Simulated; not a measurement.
**Cs4In: one candidate of a structure search**

Where does this trial cell of Cs4In go when cell and atoms are let free?

Computed with an electronic-structure code (DFT PBE, scalar-relativistic, plane waves, PAW, unless a step's input says otherwise).

## (1) The starting structure

It takes space group Im-3m (No. 229, cubic). The conventional cell has a = 7.788 Å, b = 7.788 Å, c = 7.788 Å, α = 90.00°, β = 90.00°, γ = 90.00°. Around Cs (site symmetry -3m) lie 2 In at 3.37 Å. Around In (site symmetry m-3m) lie 8 Cs at 3.37 Å.

Structure file:

```cif
data_structure
_symmetry_space_group_name_H-M 'Im-3m'
_symmetry_Int_Tables_number 229
_cell_length_a 7.7876
_cell_length_b 7.7876
_cell_length_c 7.7876
_cell_angle_alpha 90.000
_cell_angle_beta 90.000
_cell_angle_gamma 90.000
_cell_volume 472.29
loop_
_atom_site_label
_atom_site_type_symbol
_atom_site_symmetry_multiplicity
_atom_site_Wyckoff_symbol
_atom_site_fract_x
_atom_site_fract_y
_atom_site_fract_z
_atom_site_occupancy
Cs1 Cs 8 c 0.25000 0.25000 0.25000 1
In1 In 2 a 0.00000 0.00000 0.00000 1
```

A structure generator made this guess: random cell by space group and Wyckoff sites (Im-3m, No. 229). Its size is a rough estimate.

## (2) Probe: one point on a coarse mesh

Input file input.yaml:

```yaml
crystal:
  lattice:
    - [-3.8938064, 3.8938064, 3.8938064]
    - [3.8938064, -3.8938064, 3.8938064]
    - [3.8938064, 3.8938064, -3.8938064]
  atoms:
    - { symbol: Cs, position: [0.5, 0.5, 0.5] }
    - { symbol: Cs, position: [0.0, 0.0, 0.5] }
    - { symbol: Cs, position: [0.0, 0.5, 0.0] }
    - { symbol: Cs, position: [0.5, 0.0, 0.0] }
    - { symbol: In, position: [0.0, 0.0, 0.0] }
basis:
  ecutwfc: 420
kpoints:
  mp_grid: { grid: [4, 4, 4] }
hamiltonian:
  xc: pbe
scf:
  occupations: { method: gaussian, width: 0.1 }
  lower_state_search: "off"
output:
  forces: true
  stress: true
  eigenvalues: true
```

Launch:

```
dft run input.yaml --threads 1 --pin off --max-ram 2560MiB --backend cpu --events-out ev --progress --plain --runs-dir out
```

Log (excerpt; [...] marks lines left out):

```text
Warning: RAYON_NUM_THREADS=1 ignored (pool sized by the plan → 1); use --threads N
[...]
Pseudopotentials: kind: paw
Pseudopotential: Cs, paw, valence charge 9, recommended cutoff 420 eV (normal), Cs.paw
Pseudopotential: In, paw, valence charge 13, recommended cutoff 420 eV (normal), In.paw
Functional definition: PBE
[...]
Crystal: 5 atoms, lattice volume = 236.147 Å³
Basis set: ecut = 420 eV, 4585 PW (Γ), exchange–correlation on 96×96×96 points (8 copies of the dense FFT grid, shifted against one another)
Bands: 30, of which v1, the nominal top of the filled ones, is band 25 counted from 1 (24 counted from 0)
Symmetry: 48 space group operations
Space group: Im-3m (ITA 229), of the structure as read, at distance tolerance 6.2e-5 Å
k-points: 8 of 64
[...]
SCF iter   1: F=—  HF=-28278.049581 eV  |F-HF|=—  |Δ(HF+E_count)|=         —  Δρ=3.01e-3  dr2=9.36e-2  ethr=1.77e-3  ⟨swp⟩=11.4  Hψ=1287  notcnv=0
[...]
SCF iter   7: F=-28278.039755 eV  HF=-28278.039755 eV  |F-HF|=5.53e-9  |Δ(HF+E_count)|=   1.73e-8  Δρ=1.51e-6  dr2=7.90e-9  ethr=2.04e-10  ⟨swp⟩=9.5  Hψ=1160  notcnv=0
[...]
SCF converged after 7 iterations
Free energy (F): -28278.039755 eV
[...]
E sigma→0 (E₀):  -28278.023416 eV
Entropy (-TS):   -0.032678 eV (-6.536 meV/atom)
Fermi energy:    7.169666 eV
[...]
--- Forces (eV/Å), atoms counted from 1 ---
  atom   1  Cs     0.00000000    -0.00000000     0.00000000
  atom   2  Cs     0.00000000     0.00000000    -0.00000000
  atom   3  Cs     0.00000000    -0.00000000     0.00000000
  atom   4  Cs     0.00000000    -0.00000000    -0.00000000
  atom   5  In    -0.00000000     0.00000000    -0.00000000
[...]
--- Stress (GPa, compression-positive) ---
        6.089732      -0.000000      -0.000000
       -0.000000       6.089732      -0.000000
        0.000000      -0.000000       6.089732
  P = ⅓ Tr σ = 6.0897 GPa (60.897 kbar)
--- Band table (eV; the first three rows and the last of 8) ---
[...]
```

Run time: 4.1 s. Hardware: 1 thread of Arm Neoverse V1, shared host; peak memory 0.45 GiB.

From the probe: pressure 6.1 GPa, largest force 0.00 eV/Å, gap on this mesh none (metal). A guess like this is first relaxed loosely on the coarse mesh.

## (3) Coarse relaxation

Changes to input.yaml since step 2:

```diff
@@ -24 +24,6 @@
   eigenvalues: true
+relax:
+  adjacent_minimum: "off"
+  f_tol: 0.04
+  max_steps: 70
+  cell: { stress_tol: 0.4 }
```

Launch:

```
dft run input.yaml --threads 1 --pin off --max-ram 2560MiB --backend cpu --events-out ev --progress --plain --runs-dir out
```

Log:

```text
Warning: RAYON_NUM_THREADS=1 ignored (pool sized by the plan → 1); use --threads N
Engine: dft, aarch64-unknown-linux-gnu
Pseudopotentials: kind: paw
Pseudopotential: Cs, paw, valence charge 9, recommended cutoff 420 eV (normal), Cs.paw
Pseudopotential: In, paw, valence charge 13, recommended cutoff 420 eV (normal), In.paw
Functional definition: PBE
  parameter kappa = 0.804
  parameter beta = 0.06672455060314922
  exchange = pbe_x(kappa = kappa, mu = beta*pi^2/3)
  correlation = pbe_c(beta = beta)
Crystal: 5 atoms, lattice volume = 236.147 Å³
Basis set: ecut = 420 eV, 4585 PW (Γ), exchange–correlation on 96×96×96 points (8 copies of the dense FFT grid, shifted against one another)
Bands: 30, of which v1, the nominal top of the filled ones, is band 25 counted from 1 (24 counted from 0)
Symmetry: 48 space group operations
Space group: Im-3m (ITA 229), of the structure as read, at distance tolerance 6.2e-5 Å
k-points: 8 of 64
Non-local potential: Cs, projectors of the file, l = 0: 3, l = 1: 2, l = 2: 2, l = 3: 2
Non-local potential: In, projectors of the file, l = 0: 2, l = 1: 2, l = 2: 2, l = 3: 2
PAW form: soft (Blöchl's): semilocal exchange-correlation on the pseudo side does not see the compensation charge
PAW one-centre angular grid: Cs, 194 points (default); XC on 64 Gauss nodes
PAW one-centre angular grid: In, 590 points (default); XC on 64 Gauss nodes
Initial density: superposition of atomic densities (neutral atoms: chi_scale 0, normalization atom), corrected by the library's trained network
Initial wavefunctions: pseudopotential atomic-orbital guess
Functional: x = pbe(κ = 0.804, μ = 0.2195149727645171), c = pbe(β = 0.06672455060314922)
SCF iter   1: F=—  HF=-28278.049581 eV  |F-HF|=—  |Δ(HF+E_count)|=         —  Δρ=3.01e-3  dr2=9.36e-2  ethr=1.77e-3  ⟨swp⟩=11.4  Hψ=1287  notcnv=0
preconditioner: auto → Kerker (q_TF=auto, 2.099 Å⁻¹)  [metal: Δε(μ)=0.039 eV  Ē_g=10.864 eV  σ=0.100 eV  W_gap=0.21  n_scr=42 (ndim 8)  ℏωp=15.5 eV  f_vac=0.000  D(μ)=8.53/eV (n_scr^D=78)]
SCF iter   2: F=—  HF=-28278.039477 eV  |F-HF|=—  |Δ(HF+E_count)|=   1.01e-2  Δρ=1.62e-3  dr2=2.19e-2  ethr=1.91e-4  ⟨swp⟩=1.5  Hψ=308  notcnv=0
SCF iter   3: F=—  HF=-28278.039098 eV  |F-HF|=—  |Δ(HF+E_count)|=   3.78e-4  Δρ=4.68e-4  dr2=1.20e-3  ethr=4.48e-5  ⟨swp⟩=2.0  Hψ=301  notcnv=0  defer=2
preconditioner: auto → Resta (q_TF=auto, 2.099 Å⁻¹)  ε∞=3.0  [insulator: Δε(μ)=0.110 eV  Ē_g=10.926 eV  σ=0.100 eV  W_gap=0.55  n_scr=42 (ndim 8)  ℏωp=15.5 eV  f_vac=0.000  D(μ)=6.51/eV (n_scr^D=42)  ε∞_Penn≈3.0]
SCF iter   4: F=—  HF=-28278.039773 eV  |F-HF|=—  |Δ(HF+E_count)|=   6.74e-4  Δρ=1.64e-4  dr2=9.72e-5  ethr=2.45e-6  ⟨swp⟩=2.1  Hψ=434  notcnv=0  defer=2
SCF iter   5: F=—  HF=-28278.039755 eV  |F-HF|=—  |Δ(HF+E_count)|=   1.80e-5  Δρ=4.22e-5  dr2=4.21e-6  ethr=1.98e-7  ⟨swp⟩=2.0  Hψ=396  notcnv=0  defer=2
SCF iter   6: F=—  HF=-28278.039755 eV  |F-HF|=—  |Δ(HF+E_count)|=   2.86e-7  Δρ=8.24e-6  dr2=2.71e-7  ethr=8.59e-9  ⟨swp⟩=2.0  Hψ=407  notcnv=0  defer=2
SCF iter   7: F=-28278.039755 eV  HF=-28278.039755 eV  |F-HF|=5.53e-9  |Δ(HF+E_count)|=   1.75e-8  Δρ=1.51e-6  dr2=7.90e-9  ethr=2.04e-10  ⟨swp⟩=9.5  Hψ=1160  notcnv=0
SCF 1 converged in 7 iterations: F = -28278.039755 eV  dr2 = 7.90e-9
relax step   1: F+E_penalty+E_count = -28278.03975496 eV  Δ(F+E_penalty+E_count) = +0.000e0 eV  max|allowed force component| = 1.830e-29 eV/Å  Δτ_max = 0.0000 Å  P = +6.090 GPa  Ω = 236.147 Å³  (7 SCF iters, dr2 threshold 1.00e-7 eV, accepted)
Crystal: 5 atoms, lattice volume = 272.395 Å³
Basis set: ecut = 420 eV, 5425 PW (Γ), exchange–correlation on 96×96×96 points (8 copies of the dense FFT grid, shifted against one another)
Initial density: handed on by an earlier stage of this run
Initial wavefunctions: those handed on with the density
iter 1 solved again at ethr=8.17e-5 eV; its pass at ethr=3.10e-3 eV (dr2=4.00e-2 eV) is discarded
SCF iter   1: F=—  HF=-28279.130202 eV  |F-HF|=—  |Δ(HF+E_count)|=         —  Δρ=2.80e-3  dr2=3.97e-2  ethr=8.17e-5  ⟨swp⟩=1.4  Hψ=1580  notcnv=0
preconditioner: auto → Resta (q_TF=auto, 2.050 Å⁻¹)  ε∞=2.8  [insulator: Δε(μ)=0.139 eV  Ē_g=9.396 eV  σ=0.100 eV  W_gap=0.67  n_scr=42 (ndim 8)  ℏωp=12.5 eV  f_vac=0.000  D(μ)=6.40/eV (n_scr^D=42)  ε∞_Penn≈2.8]
SCF iter   2: F=—  HF=-28279.119690 eV  |F-HF|=—  |Δ(HF+E_count)|=   1.05e-2  Δρ=1.28e-3  dr2=9.10e-3  ethr=8.11e-5  ⟨swp⟩=2.0  Hψ=396  notcnv=0
SCF iter   3: F=—  HF=-28279.117801 eV  |F-HF|=—  |Δ(HF+E_count)|=   1.89e-3  Δρ=5.13e-4  dr2=1.51e-3  ethr=1.86e-5  ⟨swp⟩=2.5  Hψ=409  notcnv=0
SCF iter   4: F=—  HF=-28279.117694 eV  |F-HF|=—  |Δ(HF+E_count)|=   1.07e-4  Δρ=1.45e-4  dr2=1.21e-4  ethr=3.09e-6  ⟨swp⟩=2.8  Hψ=426  notcnv=0
SCF iter   5: F=—  HF=-28279.117664 eV  |F-HF|=—  |Δ(HF+E_count)|=   3.03e-5  Δρ=4.61e-5  dr2=9.22e-6  ethr=2.47e-7  ⟨swp⟩=2.8  Hψ=426  notcnv=0
SCF iter   6: F=—  HF=-28279.117667 eV  |F-HF|=—  |Δ(HF+E_count)|=   3.07e-6  Δρ=1.25e-5  dr2=6.51e-7  ethr=1.88e-8  ⟨swp⟩=2.0  Hψ=411  notcnv=0
SCF iter   7: F=-28279.117667 eV  HF=-28279.117667 eV  |F-HF|=8.75e-9  |Δ(HF+E_count)|=   3.29e-7  Δρ=1.76e-6  dr2=1.07e-8  ethr=1.02e-9  ⟨swp⟩=6.6  Hψ=1096  notcnv=0
SCF 2 converged in 7 iterations: F = -28279.117667 eV  dr2 = 1.07e-8
relax step   2: F+E_penalty+E_count = -28279.11766712 eV  Δ(F+E_penalty+E_count) = -1.078e0 eV  max|allowed force component| = 7.941e-30 eV/Å  Δτ_max = 0.0000 Å  P = +3.671 GPa  Ω = 272.395 Å³  energy of the carried Pulay correction = -1.014e-3 eV  (7 SCF iters, dr2 threshold 5.00e-7 eV, accepted)
Crystal: 5 atoms, lattice volume = 312.174 Å³
Basis set: ecut = 420 eV, 6051 PW (Γ), exchange–correlation on 96×96×96 points (8 copies of the dense FFT grid, shifted against one another)
iter 1 solved again at ethr=6.93e-5 eV; its pass at ethr=3.10e-3 eV (dr2=3.40e-2 eV) is discarded
SCF iter   1: F=—  HF=-28279.825727 eV  |F-HF|=—  |Δ(HF+E_count)|=         —  Δρ=2.26e-3  dr2=3.44e-2  ethr=6.93e-5  ⟨swp⟩=1.9  Hψ=1596  notcnv=0
preconditioner: auto → Kerker (q_TF=auto, 2.004 Å⁻¹)  [metal: Δε(μ)=0.058 eV  Ē_g=9.375 eV  σ=0.100 eV  W_gap=0.32  n_scr=42 (ndim 8)  ℏωp=11.7 eV  f_vac=0.000  D(μ)=10.09/eV (n_scr^D=78)]
SCF iter   2: F=—  HF=-28279.818922 eV  |F-HF|=—  |Δ(HF+E_count)|=   6.81e-3  Δρ=1.27e-3  dr2=1.00e-2  ethr=6.93e-5  ⟨swp⟩=2.0  Hψ=389  notcnv=0
SCF iter   3: F=—  HF=-28279.817084 eV  |F-HF|=—  |Δ(HF+E_count)|=   1.84e-3  Δρ=4.61e-4  dr2=2.22e-3  ethr=2.05e-5  ⟨swp⟩=2.9  Hψ=415  notcnv=0
SCF iter   4: F=—  HF=-28279.817094 eV  |F-HF|=—  |Δ(HF+E_count)|=   1.01e-5  Δρ=1.71e-4  dr2=1.73e-4  ethr=4.52e-6  ⟨swp⟩=2.6  Hψ=426  notcnv=0
SCF iter   5: F=—  HF=-28279.817085 eV  |F-HF|=—  |Δ(HF+E_count)|=   9.21e-6  Δρ=7.39e-5  dr2=3.79e-5  ethr=3.54e-7  ⟨swp⟩=2.0  Hψ=408  notcnv=0
SCF iter   6: F=—  HF=-28279.817105 eV  |F-HF|=—  |Δ(HF+E_count)|=   2.06e-5  Δρ=1.36e-5  dr2=9.65e-7  ethr=7.73e-8  ⟨swp⟩=2.0  Hψ=273  notcnv=0
SCF iter   7: F=-28279.817106 eV  HF=-28279.817106 eV  |F-HF|=2.59e-8  |Δ(HF+E_count)|=   9.66e-7  Δρ=3.42e-6  dr2=8.47e-8  ethr=1.02e-9  ⟨swp⟩=8.5  Hψ=1147  notcnv=0
SCF 3 converged in 7 iterations: F = -28279.817106 eV  dr2 = 8.47e-8
relax step   3: F+E_penalty+E_count = -28279.81710634 eV  Δ(F+E_penalty+E_count) = -6.994e-1 eV  max|allowed force component| = 1.473e-30 eV/Å  Δτ_max = 0.0000 Å  P = +2.099 GPa  Ω = 312.174 Å³  energy of the carried Pulay correction = -1.974e-3 eV  (7 SCF iters, dr2 threshold 5.00e-7 eV, accepted)
[... 12 lines left out ...]
relax step   4: F+E_penalty+E_count = -28280.22181599 eV  Δ(F+E_penalty+E_count) = -4.047e-1 eV  max|allowed force component| = 5.180e-30 eV/Å  Δτ_max = 0.0000 Å  P = +0.944 GPa  Ω = 355.649 Å³  energy of the carried Pulay correction = -2.879e-3 eV  (7 SCF iters, dr2 threshold 5.00e-7 eV, accepted)
[... 12 lines left out ...]
relax step   5: F+E_penalty+E_count = -28280.34202339 eV  Δ(F+E_penalty+E_count) = -1.202e-1 eV  max|allowed force component| = 4.674e-30 eV/Å  Δτ_max = 0.0000 Å  P = -0.080 GPa  Ω = 401.197 Å³  energy of the carried Pulay correction = -3.699e-3 eV  (7 SCF iters, dr2 threshold 5.00e-7 eV, accepted)
[... 12 lines left out ...]
relax step   6: F+E_penalty+E_count = -28280.46556206 eV  Δ(F+E_penalty+E_count) = -1.235e-1 eV  max|allowed force component| = 4.444e-30 eV/Å  Δτ_max = 0.0000 Å  P = +0.435 GPa  Ω = 401.197 Å³  stress off target by 4.35e-1 GPa  SCF on the basis re-selected at this cell (its energy is not comparable with the rows above)  (7 SCF iters)
[... 12 lines left out ...]
relax step   7: F+E_penalty+E_count = -28280.50874598 eV  Δ(F+E_penalty+E_count) = -4.318e-2 eV  max|allowed force component| = 3.313e-30 eV/Å  Δτ_max = 0.0000 Å  P = +0.206 GPa  Ω = 423.283 Å³  energy of the carried Pulay correction = -3.994e-4 eV  (6 SCF iters, dr2 threshold 4.74e-7 eV, accepted)
[... 13 lines left out ...]
relax step   8: F+E_penalty+E_count = -28280.52378363 eV  Δ(F+E_penalty+E_count) = -1.504e-2 eV  max|allowed force component| = 5.916e-30 eV/Å  Δτ_max = 0.0000 Å  P = +0.027 GPa  Ω = 445.308 Å³  energy of the carried Pulay correction = -8.614e-4 eV  (8 SCF iters, accepted)
Basis set: ecut = 420 eV, 8685 PW (Γ), exchange–correlation on 120×120×120 points (8 copies of the dense FFT grid, shifted against one another)
iter 1 solved again at ethr=2.08e-7 eV; its pass at ethr=3.10e-3 eV (dr2=1.02e-4 eV) is discarded
SCF iter   1: F=—  HF=-28280.524264 eV  |F-HF|=—  |Δ(HF+E_count)|=         —  Δρ=4.36e-5  dr2=1.67e-6  ethr=2.08e-7  ⟨swp⟩=5.4  Hψ=1991  notcnv=0
preconditioner: auto → Kerker (q_TF=auto, 1.889 Å⁻¹)  [metal: Δε(μ)=0.015 eV  Ē_g=1.305 eV  σ=0.100 eV  W_gap=0.09  n_scr=54 (ndim 8)  ℏωp=3.9 eV  f_vac=0.000  D(μ)=9.19/eV (n_scr^D=54)]
SCF iter   2: F=—  HF=-28280.524388 eV  |F-HF|=—  |Δ(HF+E_count)|=   1.24e-4  Δρ=1.99e-5  dr2=3.11e-7  ethr=3.41e-9  ⟨swp⟩=2.2  Hψ=407  notcnv=0
SCF iter   3: F=—  HF=-28280.524389 eV  |F-HF|=—  |Δ(HF+E_count)|=   1.32e-6  Δρ=4.77e-6  dr2=3.04e-8  ethr=6.35e-10  ⟨swp⟩=2.0  Hψ=403  notcnv=0
SCF iter   4: F=-28280.524389 eV  HF=-28280.524389 eV  |F-HF|=3.24e-10  |Δ(HF+E_count)|=   6.17e-8  Δρ=2.12e-7  dr2=1.25e-9  ethr=6.53e-12  ⟨swp⟩=4.9  Hψ=1139  notcnv=0
SCF 9 converged in 4 iterations: F = -28280.524389 eV  dr2 = 1.25e-9
relax step   9: F+E_penalty+E_count = -28280.52438891 eV  Δ(F+E_penalty+E_count) = -6.053e-4 eV  max|allowed force component| = 1.814e-30 eV/Å  Δτ_max = 0.0000 Å  P = +0.025 GPa  Ω = 445.308 Å³  stress off target by 2.48e-2 GPa  SCF on the basis re-selected at this cell (its energy is not comparable with the rows above)  (4 SCF iters)
basis re-selected at this cell: Δ(F+E_penalty+E_count) = -6.053e-4 eV, ΔP = -0.002 GPa vs the last step (what re-selecting the basis moved, of the pressure what is left beyond the Pulay correction that the steps carried, after the strain that the cell walked since its last selection, with what the two solves' SCF thresholds leave and, on support functions, any second-order correction that the steps lacked; it is no measure of the basis error at this ecutwfc). The dense FFT grid was sized anew with the basis: this SCF ran on 60×60×60 points, the steps before it on 54×54×54, so part of this shift can come from that change (see relax.cell in the input reference). This SCF's stress stands 2.48e-2 GPa from its target on what of the cell is left free (relax.cell.stress_tol is 4.00e-1 GPa) and its largest allowed force component is 1.81e-30 eV/Å (relax.f_tol is 4.00e-2 eV/Å): within both
SCF converged after 4 iterations
Free energy (F): -28280.524389 eV
Harris-Foulkes:  -28280.524389 eV  (|F-HF|=3.24e-10)
Internal energy: -28280.478452 eV  (E = F + TS)
E sigma→0 (E₀):  -28280.501420 eV
Entropy (-TS):   -0.045937 eV (-9.187 meV/atom)
Fermi energy:    2.962700 eV
--- Per-component energies (eV) ---
  E_band       = -453.322024
  E_kinetic    = 804.742887
  E_local      = -3491.890794  (includes V_loc(G=0)·N_el)
  E_nonlocal   = 486.456284
  E_hartree    = 1363.668225
  E_xc         = -907.984502
  E_vxc        = -598.697542  (∫ρ·V_xc dr)
  E_paw        = -24418.523406  (= ΣΔE_a)
  E_vpaw       = -381.270709  (= ΣTr[D̂ρ^β])
  E_aug_tail   = 0.000020  (compensation charges beyond the density's cutoff)
  E_ewald      = -2116.947165
  E_smearing   = -0.045937  (= −TS)
  E_closure    = 0.000000  (closes the sum)
  Σ components = -28280.524389   (vs F -28280.524389, Δ=0.00e0)
--- Forces (eV/Å), atoms counted from 1 ---
  atom   1  Cs     0.00000000    -0.00000000    -0.00000000
  atom   2  Cs     0.00000000    -0.00000000     0.00000000
  atom   3  Cs     0.00000000    -0.00000000    -0.00000000
  atom   4  Cs     0.00000000    -0.00000000     0.00000000
  atom   5  In     0.00000000    -0.00000000     0.00000000
  max |Σ_I F_I| component: 2.02e-29 eV/Å
--- Stress (GPa, compression-positive) ---
        0.024796       0.000000       0.000000
        0.000000       0.024796      -0.000000
       -0.000000      -0.000000       0.024796
  P = ⅓ Tr σ = 0.0248 GPa (0.248 kbar)
--- Band table (eV; the first three rows and the last of 8) ---
  k-point 0: bands = ["-20.7218", "-20.6992", "-20.6992", "-20.6992", "-11.5543", "-11.5543", "-11.5543", "-11.5461", "-11.5461", "-7.6906", "-7.6906", "-7.6906", "-7.6286", "-7.6286", "-7.6286", "-7.4416", "-7.4416", "-7.4206", "-7.4206", "-7.4206", "-7.3025", "-1.9321", "1.9067", "3.3165", "3.3165", "3.4559", "3.4559", "3.4559", "4.3731", "4.3731"]
  k-point 1: bands = ["-20.7185", "-20.7025", "-20.6992", "-20.6992", "-11.5550", "-11.5547", "-11.5543", "-11.5462", "-11.5462", "-7.6804", "-7.6795", "-7.6541", "-7.6195", "-7.6155", "-7.5937", "-7.4781", "-7.4594", "-7.4545", "-7.4472", "-7.4093", "-7.3275", "-1.8402", "2.0166", "2.9743", "3.0637", "3.1199", "3.5396", "3.8045", "4.2509", "4.2920"]
  k-point 2: bands = ["-20.7105", "-20.7104", "-20.6993", "-20.6993", "-11.5558", "-11.5550", "-11.5543", "-11.5462", "-11.5462", "-7.6721", "-7.6715", "-7.5969", "-7.5889", "-7.5692", "-7.5629", "-7.5208", "-7.5142", "-7.4998", "-7.4841", "-7.3794", "-7.3720", "-1.7416", "2.0248", "2.8176", "2.9263", "3.0336", "3.5081", "4.1031", "4.1502", "4.3222"]
  k-point 7: bands = ["-20.7103", "-20.7103", "-20.7103", "-20.6882", "-11.5558", "-11.5558", "-11.5558", "-11.5462", "-11.5462", "-7.7235", "-7.7235", "-7.6306", "-7.6306", "-7.6306", "-7.6280", "-7.4620", "-7.4620", "-7.4620", "-7.3524", "-7.3524", "-7.3524", "-1.5644", "2.1867", "2.1867", "2.1867", "3.5729", "3.5729", "3.6921", "3.6921", "3.6921"]
--- Relaxed structure (7 steps of the walk, 7 accepted, 2 SCFs on fresh bases) ---
  F+E_penalty+E_count = -28280.52438891 eV   max|allowed force component| = 1.814e-30 eV/Å   (the final SCF, on the basis selected at the relaxed cell)
  cell:  # Å, volume = 445.3081 Å³
    - [-4.810610464726444, 4.810610464726444, 4.810610464726444]
    - [4.810610464726444, -4.810610464726444, 4.810610464726444]
    - [4.810610464726444, 4.810610464726444, -4.810610464726444]
  atoms:
    - { symbol: Cs, position: [0.5, 0.5, 0.5] }
    - { symbol: Cs, position: [0.0, 0.0, 0.5] }
    - { symbol: Cs, position: [0.0, 0.5, 0.0] }
    - { symbol: Cs, position: [0.5, 0.0, 0.0] }
    - { symbol: In, position: [-6.594849175131012e-35, 8.325997083603761e-35, 4.863701266660368e-35] }
```

Run time: 55 s. Hardware: 1 thread of Arm Neoverse V1, shared host; peak memory 0.61 GiB.

The steps of the relaxation:

```csv
step,E - E(step 1) (eV/cell),largest force component (eV/Å),pressure (GPa),volume (Å³)
1,0.0000,0.0000,6.09,236.15
2,-1.0779,0.0000,3.67,272.39
3,-1.7774,0.0000,2.10,312.17
4,-2.1821,0.0000,0.94,355.65
5,-2.3023,0.0000,-0.08,401.20
6,-2.4258,0.0000,0.44,401.20
7,-2.4690,0.0000,0.21,423.28
8,-2.4840,0.0000,0.03,445.31
9,-2.4846,0.0000,0.02,445.31
```

Step 1 is the start. Steps 6, 9 each repeat the geometry before them on a plane-wave basis chosen anew, so the energy can jump there without any move.

Lengths and angles in the start's conventional setting:

|  | before | after | change |
| --- | --- | --- | --- |
| a (Å) | 7.788 | 9.621 | +23.5 % |
| b (Å) | 7.788 | 9.621 | +23.5 % |
| c (Å) | 7.788 | 9.621 | +23.5 % |
| volume (Å³/atom) | 47.23 | 89.06 | +88.6 % |
| shortest distance (Å) | 3.372 | 4.166 | +23.5 % |
| space group (0.01 Å) | Im-3m | Im-3m | same |

Forces and stress were held to the start's 48 operations: a distortion of lower symmetry was not tested.

(Continued in part 2 of 2.)
